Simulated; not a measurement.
# C2H4Cl2O2Zn: relaxing the atoms, batch in weak fields and harmonic vibrations

The task, for C2H4Cl2O2Zn: 3 runs in a chain (relaxing the atoms, batch in weak fields and harmonic vibrations).

Computed with an electronic-structure code (DFT PBE, Gaussian basis def2-tzvp, unless a step's input says otherwise).

## 1. The starting structure

Bond lengths: C1–O2 1.213 Å, C1–O3 1.367 Å, C1–C4 1.505 Å, O3–H5 0.980 Å, C4–H6 1.094 Å, C4–H7 1.099 Å, C4–H8 1.099 Å, O2–Zn9 2.200 Å, Zn9–Cl10 2.100 Å, Zn9–Cl11 2.100 Å. Angles: C1–O2–Zn9 169.9°, O2–C1–O3 122.5°, O2–C1–C4 126.2°, O3–C1–C4 111.3°, C1–O3–H5 105.6°, C1–C4–H6 109.6°, C1–C4–H7 110.0°, C1–C4–H8 110.0°, H6–C4–H7 110.1°, H6–C4–H8 110.1°, H7–C4–H8 107.1°, O2–Zn9–Cl10 109.3°, O2–Zn9–Cl11 109.3°, Cl10–Zn9–Cl11 141.4°.

As a file:

```xyz
11

C    -0.0115    0.0476   -0.0442
O     0.0421    1.2475   -0.2168
O     1.1053   -0.7175    0.1428
C    -1.2610   -0.7897   -0.0047
H     1.8608   -0.0946    0.1018
H    -2.1356   -0.1508   -0.1575
H    -1.2192   -1.5641   -0.7835
H    -1.3364   -1.3068    0.9622
Zn   -0.2468    3.4024   -0.5525
Cl    1.6227    4.3589   -0.5680
Cl   -2.2985    3.8051   -0.7486
```

## 2. Relaxing the atoms: C2H4Cl2O2Zn

Input file input.yaml:

```yaml
relax:
  f_tol: 0.001
  max_steps: 200
crystal:
  periodic: [false, false, false]
  atoms:
    - { symbol: C, position_ang: [-0.0115, 0.04763, -0.04421] }
    - { symbol: O, position_ang: [0.04207, 1.24747, -0.21678] }
    - { symbol: O, position_ang: [1.10526, -0.71749, 0.14276] }
    - { symbol: C, position_ang: [-1.26103, -0.78974, -0.00471] }
    - { symbol: H, position_ang: [1.8608, -0.09463, 0.10176] }
    - { symbol: H, position_ang: [-2.13562, -0.15084, -0.1575] }
    - { symbol: H, position_ang: [-1.21924, -1.56411, -0.78353] }
    - { symbol: H, position_ang: [-1.33637, -1.30682, 0.96221] }
    - { symbol: Zn, position_ang: [-0.24682, 3.40243, -0.55247] }
    - { symbol: Cl, position_ang: [1.62267, 4.35887, -0.56803] }
    - { symbol: Cl, position_ang: [-2.29851, 3.80507, -0.74862] }
basis:
  gaussian: { orbitals: def2-tzvp }
hamiltonian:
  xc: pbe
```

Started as:

```bash
dft run input.yaml --threads 8 --pin off --max-ram 10240MiB --backend cpu --events-out ev --progress --plain --runs-dir out
```

The program printed, shortened:

```text
Warning: RAYON_NUM_THREADS=8 ignored (pool sized by the plan → 8); use --threads N
[...]
Functional definition: PBE
[...]
1810 factors; their error is unknown
[...]
mean field -79681.18310085 eV, -2928.2294691106 hartree, gradient 7.3e-6 eV, S^2 0.000000; 0 other end points of the search recorded, 0 dependent functions left out
[...]
reference -79681.18315246 eV, -2928.2294710072 hartree; 48, 48 occupied and 222, 222 virtual orbitals, 1810 factors
relax step   1: F+E_penalty+E_count = -79681.18310085 eV  Δ(F+E_penalty+E_count) = +0.000e0 eV  max|allowed force component| = 1.472e0 eV/Å  Δτ_max = 0.0000 Å  (34 SCF iters, accepted)
[...]
relax step   5: F+E_penalty+E_count = -79681.31071367 eV  Δ(F+E_penalty+E_count) = -1.108e-2 eV  max|allowed force component| = 1.583e-1 eV/Å  Δτ_max = 0.0689 Å  (33 SCF iters, accepted)
[...]
relax step   9: F+E_penalty+E_count = -79681.38912905 eV  Δ(F+E_penalty+E_count) = -3.194e-2 eV  max|allowed force component| = 2.907e-1 eV/Å  Δτ_max = 0.1967 Å  (33 SCF iters, accepted)
[...]
relax step  13: F+E_penalty+E_count = -79681.39469153 eV  Δ(F+E_penalty+E_count) = -1.152e-4 eV  max|allowed force component| = 1.038e-2 eV/Å  Δτ_max = 0.0044 Å  (35 SCF iters, accepted)
[...]
relax step  15: F+E_penalty+E_count = -79681.39469994 eV  Δ(F+E_penalty+E_count) = -1.730e-6 eV  max|allowed force component| = 1.027e-3 eV/Å  Δτ_max = 0.0005 Å  (35 SCF iters, accepted)
[...]
relax step  16: F+E_penalty+E_count = -79681.39470016 eV  Δ(F+E_penalty+E_count) = -2.224e-7 eV  max|allowed force component| = 8.913e-4 eV/Å  Δτ_max = 0.0002 Å  (35 SCF iters, accepted)
1810 factors; their error is unknown
mean field -79681.39470016 eV, -2928.2372452419 hartree, gradient 1.9e-5 eV, S^2 0.000000; 1 other end points of the search recorded, 0 dependent functions left out
[...]
reference -79681.39475091 eV, -2928.2372471066 hartree; 48, 48 occupied and 222, 222 virtual orbitals, 1810 factors
Total energy: -79681.39475091 eV, -2928.2372471066 hartree
Atom 0 at     0.147115     0.062070    -0.035868 Å, force     0.000201    -0.000450     0.000891 eV/Å
Atom 1 at     0.521132     1.229184    -0.182285 Å, force    -0.000087     0.000467    -0.000274 eV/Å
Atom 2 at     1.052894    -0.905711     0.166725 Å, force     0.000115     0.000010    -0.000233 eV/Å
Atom 3 at    -1.258018    -0.439425    -0.055849 Å, force     0.000034    -0.000195    -0.000232 eV/Å
Atom 4 at     1.937341    -0.478733     0.163076 Å, force    -0.000131    -0.000110    -0.000020 eV/Å
Atom 5 at    -1.955231     0.387949    -0.224529 Å, force     0.000076     0.000028    -0.000034 eV/Å
Atom 6 at    -1.360856    -1.197378    -0.845701 Å, force    -0.000153     0.000017     0.000020 eV/Å
Atom 7 at    -1.477475    -0.939913     0.898254 Å, force     0.000033     0.000051    -0.000044 eV/Å
Atom 8 at    -0.357758     3.171746    -0.525995 Å, force     0.000035     0.000101    -0.000088 eV/Å
Atom 9 at     1.360719     4.432648    -0.595886 Å, force    -0.000158    -0.000074     0.000026 eV/Å
Atom 10 at    -2.488152     2.915402    -0.631061 Å, force     0.000034     0.000156    -0.000013 eV/Å
Dipole moment:     0.174293    -1.242546     0.194108 e Å
```

Run time: 38 s. Hardware: 8 threads of Intel Xeon Platinum 8259CL at 2.50GHz (Skylake/Cascade Lake), shared host; peak memory 0.51 GiB.

Step by step:

| step | energy from step 1 (eV) | largest force component (eV/Å) |
| --- | --- | --- |
| 1 | 0.0000 | 1.4717 |
| 2 | -0.0820 | 0.7332 |
| 3 | -0.1076 | 0.1472 |
| 4 | -0.1165 | 0.1500 |
| 5 | -0.1276 | 0.1583 |
| 6 | -0.1414 | 0.1637 |
| 7 | -0.1574 | 0.1633 |
| 8 | -0.1741 | 0.1544 |
| 9 | -0.2060 | 0.2907 |
| 10 | -0.2075 | 0.2050 |
| 11 | -0.2109 | 0.0844 |
| 12 | -0.2115 | 0.0420 |
| 13 | -0.2116 | 0.0104 |
| 14 | -0.2116 | 0.0040 |
| 15 | -0.2116 | 0.0010 |
| 16 | -0.2116 | 0.0009 |

Step 1 is the start.

Before: Bond lengths: C1–O2 1.213 Å, C1–O3 1.367 Å, C1–C4 1.505 Å, O3–H5 0.980 Å, C4–H6 1.094 Å, C4–H7 1.099 Å, C4–H8 1.099 Å, O2–Zn9 2.200 Å, Zn9–Cl10 2.100 Å, Zn9–Cl11 2.100 Å. Angles: C1–O2–Zn9 169.9°, O2–C1–O3 122.5°, O2–C1–C4 126.2°, O3–C1–C4 111.3°, C1–O3–H5 105.6°, C1–C4–H6 109.6°, C1–C4–H7 110.0°, C1–C4–H8 110.0°, H6–C4–H7 110.1°, H6–C4–H8 110.1°, H7–C4–H8 107.1°, O2–Zn9–Cl10 109.3°, O2–Zn9–Cl11 109.3°, Cl10–Zn9–Cl11 141.4°.

After: Bond lengths: C1–O2 1.234 Å, C1–O3 1.341 Å, C1–C4 1.492 Å, O3–H5 0.982 Å, C4–H6 1.095 Å, C4–H7 1.100 Å, C4–H8 1.100 Å, O2–Zn9 2.160 Å, Zn9–Cl10 2.133 Å, Zn9–Cl11 2.148 Å. Angles: C1–O2–Zn9 138.3°, O2–C1–O3 119.7°, O2–C1–C4 127.0°, O3–C1–C4 113.3°, C1–O3–H5 107.1°, C1–C4–H6 110.3°, C1–C4–H7 109.2°, C1–C4–H8 109.2°, H6–C4–H7 110.5°, H6–C4–H8 110.5°, H7–C4–H8 106.9°, O2–Zn9–Cl10 102.1°, O2–Zn9–Cl11 107.7°, Cl10–Zn9–Cl11 150.2°.

## 3. Batch in weak fields

It takes final geometries of earlier steps.

Input file input.yaml:

```yaml
hamiltonian:
  xc: pbe
batch:
  members: [f0p.yaml, f0m.yaml, f1p.yaml, f1m.yaml, f2p.yaml, f2m.yaml]
output:
  forces: true
scf:
  lower_state_search: "off"
# f0m.yaml, one of 6 members:
crystal:
  periodic: [false, false, false]
  atoms:
    - { symbol: C, position_ang: [0.14711506, 0.0620704, -0.03586826] }
    - { symbol: O, position_ang: [0.52113222, 1.2291837, -0.18228498] }
    - { symbol: O, position_ang: [1.05289367, -0.90571119, 0.16672549] }
    - { symbol: C, position_ang: [-1.25801824, -0.43942464, -0.05584891] }
    - { symbol: H, position_ang: [1.93734106, -0.47873296, 0.16307614] }
    - { symbol: H, position_ang: [-1.95523132, 0.38794899, -0.22452946] }
    - { symbol: H, position_ang: [-1.36085628, -1.19737815, -0.84570148] }
    - { symbol: H, position_ang: [-1.47747489, -0.93991326, 0.89825354] }
    - { symbol: Zn, position_ang: [-0.35775753, 3.17174639, -0.5259947] }
    - { symbol: Cl, position_ang: [1.36071852, 4.43264834, -0.59588637] }
    - { symbol: Cl, position_ang: [-2.48815226, 2.91540237, -0.63106099] }
basis:
  gaussian:
    orbitals: def2-tzvp
    point_charges:
      - { charge: 2.500062, position_ang: [59.647428, 0.748895, -0.16992] }
      - { charge: -2.500062, position_ang: [-60.352572, 0.748895, -0.16992] }
```

The program printed, shortened:

```text
Warning: RAYON_NUM_THREADS=8 ignored (pool sized by the plan → 8); use --threads N
[...]
[... 1 set-up line as earlier in the session ...]
[...]
Member 4: Total energy: -79681.39879097 eV, -2928.2373955763 hartree
Member 4: Atom 0 at     0.147115     0.062070    -0.035868 Å, force     0.001289    -0.006421     0.006416 eV/Å
Member 4: Atom 1 at     0.521132     1.229184    -0.182285 Å, force     0.000295     0.005423    -0.005424 eV/Å
Member 4: Atom 2 at     1.052894    -0.905711     0.166725 Å, force    -0.002455     0.002612    -0.006799 eV/Å
Member 4: Atom 3 at    -1.258018    -0.439425    -0.055849 Å, force    -0.000016     0.000375     0.000300 eV/Å
Member 4: Atom 4 at     1.937341    -0.478733     0.163076 Å, force     0.000171    -0.000029     0.006419 eV/Å
Member 4: Atom 5 at    -1.955231     0.387949    -0.224529 Å, force     0.000142    -0.000089     0.001436 eV/Å
[...]
Member 2: Atom 3 at    -1.258018    -0.439425    -0.055849 Å, force    -0.002099    -0.004559     0.000373 eV/Å
Member 2: Atom 4 at     1.937341    -0.478733     0.163076 Å, force    -0.002440     0.005010     0.000019 eV/Å
Member 2: Atom 5 at    -1.955231     0.387949    -0.224529 Å, force    -0.000893     0.004147    -0.000495 eV/Å
Member 2: Atom 6 at    -1.360856    -1.197378    -0.845701 Å, force    -0.000086     0.001183    -0.001414 eV/Å
Member 2: Atom 7 at    -1.477475    -0.939913     0.898254 Å, force    -0.000177     0.001861     0.001113 eV/Å
Member 2: Atom 8 at    -0.357758     3.171746    -0.525995 Å, force     0.001784     0.030408    -0.002902 eV/Å
Member 2: Atom 9 at     1.360719     4.432648    -0.595886 Å, force    -0.005639    -0.011946     0.000331 eV/Å
Member 2: Atom 10 at    -2.488152     2.915402    -0.631061 Å, force     0.000535    -0.010946     0.000631 eV/Å
Member 2: Dipole moment:     0.175847    -1.223005     0.193076 e Å
Member 2: Checks for a lower state left out: stability, starts, cluster_reference, orbital_swaps, neighbouring_geometries, increment
```

It took 11 s on 8 threads of Intel Xeon Platinum 8259CL at 2.50GHz (Skylake/Cascade Lake), shared host; peak memory 2.3 GiB.

## 4. Harmonic vibrations

It takes the final geometry of step 3.

input.yaml, as its differences from that of step 3:

```diff
@@ -1,10 +1 @@
-hamiltonian:
-  xc: pbe
-batch:
-  members: [f0p.yaml, f0m.yaml, f1p.yaml, f1m.yaml, f2p.yaml, f2m.yaml]
-output:
-  forces: true
-scf:
-  lower_state_search: "off"
-# f0m.yaml, one of 6 members:
 crystal:
@@ -24,6 +15,5 @@
 basis:
-  gaussian:
-    orbitals: def2-tzvp
-    point_charges:
-      - { charge: 2.500062, position_ang: [59.647428, 0.748895, -0.16992] }
-      - { charge: -2.500062, position_ang: [-60.352572, 0.748895, -0.16992] }
+  gaussian: { orbitals: def2-tzvp }
+hamiltonian:
+  xc: pbe
+phonons: {}
```

Started as:

```bash
dft run input.yaml --threads 8 --pin off --max-ram 10240MiB --backend cpu --events-out ev --progress --plain --runs-dir out
```

The program printed, shortened:

```text
Warning: RAYON_NUM_THREADS=8 ignored (pool sized by the plan → 8); use --threads N
[...]
[... 1 set-up line as earlier in the session ...]
[...]
1810 factors; their error is unknown
[...]
mean field -79681.39476263 eV, -2928.2372475374 hartree, gradient 2.8e-5 eV, S^2 0.000000; 0 other end points of the search recorded, 0 dependent functions left out
[...]
reference -79681.39481292 eV, -2928.2372493856 hartree; 48, 48 occupied and 222, 222 virtual orbitals, 1810 factors
[...]
1810 factors; their error is unknown
mean field -79681.39456993 eV, -2928.2372404558 hartree, gradient 3.1e-6 eV, S^2 0.000000; 0 other end points of the search recorded, 0 dependent functions left out
[...]
reference -79681.39462023 eV, -2928.2372423043 hartree; 48, 48 occupied and 222, 222 virtual orbitals, 1810 factors
[...]
1810 factors; their error is unknown
[...]
1810 factors; their error is unknown
mean field -79681.39471164 eV, -2928.2372456635 hartree, gradient 3.2e-6 eV, S^2 0.000000; 0 other end points of the search recorded, 0 dependent functions left out
[...]
reference -79681.39476193 eV, -2928.2372475116 hartree; 48, 48 occupied and 222, 222 virtual orbitals, 1810 factors
[...]
1810 factors; their error is unknown
mean field -79681.39471154 eV, -2928.2372456599 hartree, gradient 3.2e-6 eV, S^2 0.000000; 0 other end points of the search recorded, 0 dependent functions left out
[...]
reference -79681.39476183 eV, -2928.2372475081 hartree; 48, 48 occupied and 222, 222 virtual orbitals, 1810 factors
[...]
1810 factors; their error is unknown
mean field -79681.39469982 eV, -2928.2372452291 hartree, gradient 3.2e-6 eV, S^2 0.000000; 0 other end points of the search recorded, 0 dependent functions left out
[...]
reference -79681.39475011 eV, -2928.2372470772 hartree; 48, 48 occupied and 222, 222 virtual orbitals, 1810 factors
[...]
1810 factors; their error is unknown
```

## 5. More of the same log: pbe-vib

Output, continued, shortened:

```text
[...]
mean field -79681.39469820 eV, -2928.2372451696 hartree, gradient 3.2e-6 eV, S^2 0.000000; 0 other end points of the search recorded, 0 dependent functions left out
[...]
reference -79681.39474849 eV, -2928.2372470179 hartree; 48, 48 occupied and 222, 222 virtual orbitals, 1810 factors
[...]
1810 factors; their error is unknown
mean field -79681.39474695 eV, -2928.2372469613 hartree, gradient 3.2e-6 eV, S^2 0.000000; 0 other end points of the search recorded, 0 dependent functions left out
[...]
reference -79681.39479724 eV, -2928.2372488095 hartree; 48, 48 occupied and 222, 222 virtual orbitals, 1810 factors
[...]
1810 factors; their error is unknown
mean field -79681.39474726 eV, -2928.2372469725 hartree, gradient 3.2e-6 eV, S^2 0.000000; 0 other end points of the search recorded, 0 dependent functions left out
[...]
reference -79681.39479755 eV, -2928.2372488207 hartree; 48, 48 occupied and 222, 222 virtual orbitals, 1810 factors
[...]
WARN: phonons: modes at or below zero, which the zero-point energy, F, S and C_V leave out: 1, the lowest at -32.27 cm⁻¹. A minimum has none, and a first-order saddle one
[...]
Atom 3 at    -1.258018    -0.439425    -0.055849 Å, force     0.000080    -0.000183    -0.000230 eV/Å
Atom 4 at     1.937341    -0.478733     0.163076 Å, force    -0.000150    -0.000092    -0.000024 eV/Å
Atom 5 at    -1.955231     0.387949    -0.224529 Å, force     0.000048     0.000258    -0.000070 eV/Å
Atom 6 at    -1.360856    -1.197378    -0.845701 Å, force    -0.000170     0.000007     0.000005 eV/Å
Atom 7 at    -1.477475    -0.939913     0.898254 Å, force     0.000014     0.000046    -0.000029 eV/Å
Atom 8 at    -0.357758     3.171746    -0.525995 Å, force    -0.000032     0.000055    -0.000083 eV/Å
Atom 9 at     1.360719     4.432648    -0.595886 Å, force    -0.000159     0.000078     0.000003 eV/Å
Atom 10 at    -2.488152     2.915402    -0.631061 Å, force     0.000171    -0.000061     0.000027 eV/Å
Dipole moment:     0.174291    -1.242543     0.194107 e Å
Vibrations: -32.27 28.12 61.49 74.19 108.56 123.65 128.55 177.01 323.04 430.99 440.23 544.38 592.34 685.53 874.54 987.09 1033.48 1192.76 1323.80 1379.96 1412.45 1423.51 1682.20 2987.35 3055.79 3094.26 3587.92 cm⁻¹, zero-point energy 1.720479 eV
```

It took 96 s on 8 threads of Intel Xeon Platinum 8259CL at 2.50GHz (Skylake/Cascade Lake), shared host; peak memory 0.51 GiB.

Harmonic frequencies from the force constants, with rigid motions projected out (i: imaginary):

```csv
mode,cm⁻¹,IR (km/mol)
1,32i,1.1
2,28,0.7
3,62,0.1
4,75,2.7
5,109,19.9
6,125,9.3
7,129,1.5
8,178,22.9
9,325,10.5
10,431,22.5
11,444,66.2
12,545,13.5
13,592,46.1
14,686,94.5
15,875,7.3
16,987,35.8
17,1034,6.0
18,1193,173.8
19,1324,49.8
20,1380,105.3
21,1413,18.4
22,1424,6.9
23,1683,564.7
24,2988,10.7
25,3056,0.0
26,3095,22.1
27,3588,68.1
```

## 6. Results

```
step  energy above the lowest (eV)  charge  2S+1 typed  ⟨S²⟩  dipole (D)  time
   2                         0.000       0           1  0.00        6.10  38 s
   4                         0.000       0           1  0.00        6.10  96 s
```

| quantity | value |
| --- | --- |
| mean polarisability (step 3) | 12.24 Å³ |
| harmonic frequencies (step 4) | -32 to 3588 cm⁻¹ |
| zero-point energy (step 4) | 1.721 eV |

In words: In step 4 one mode is imaginary: a first-order saddle point.
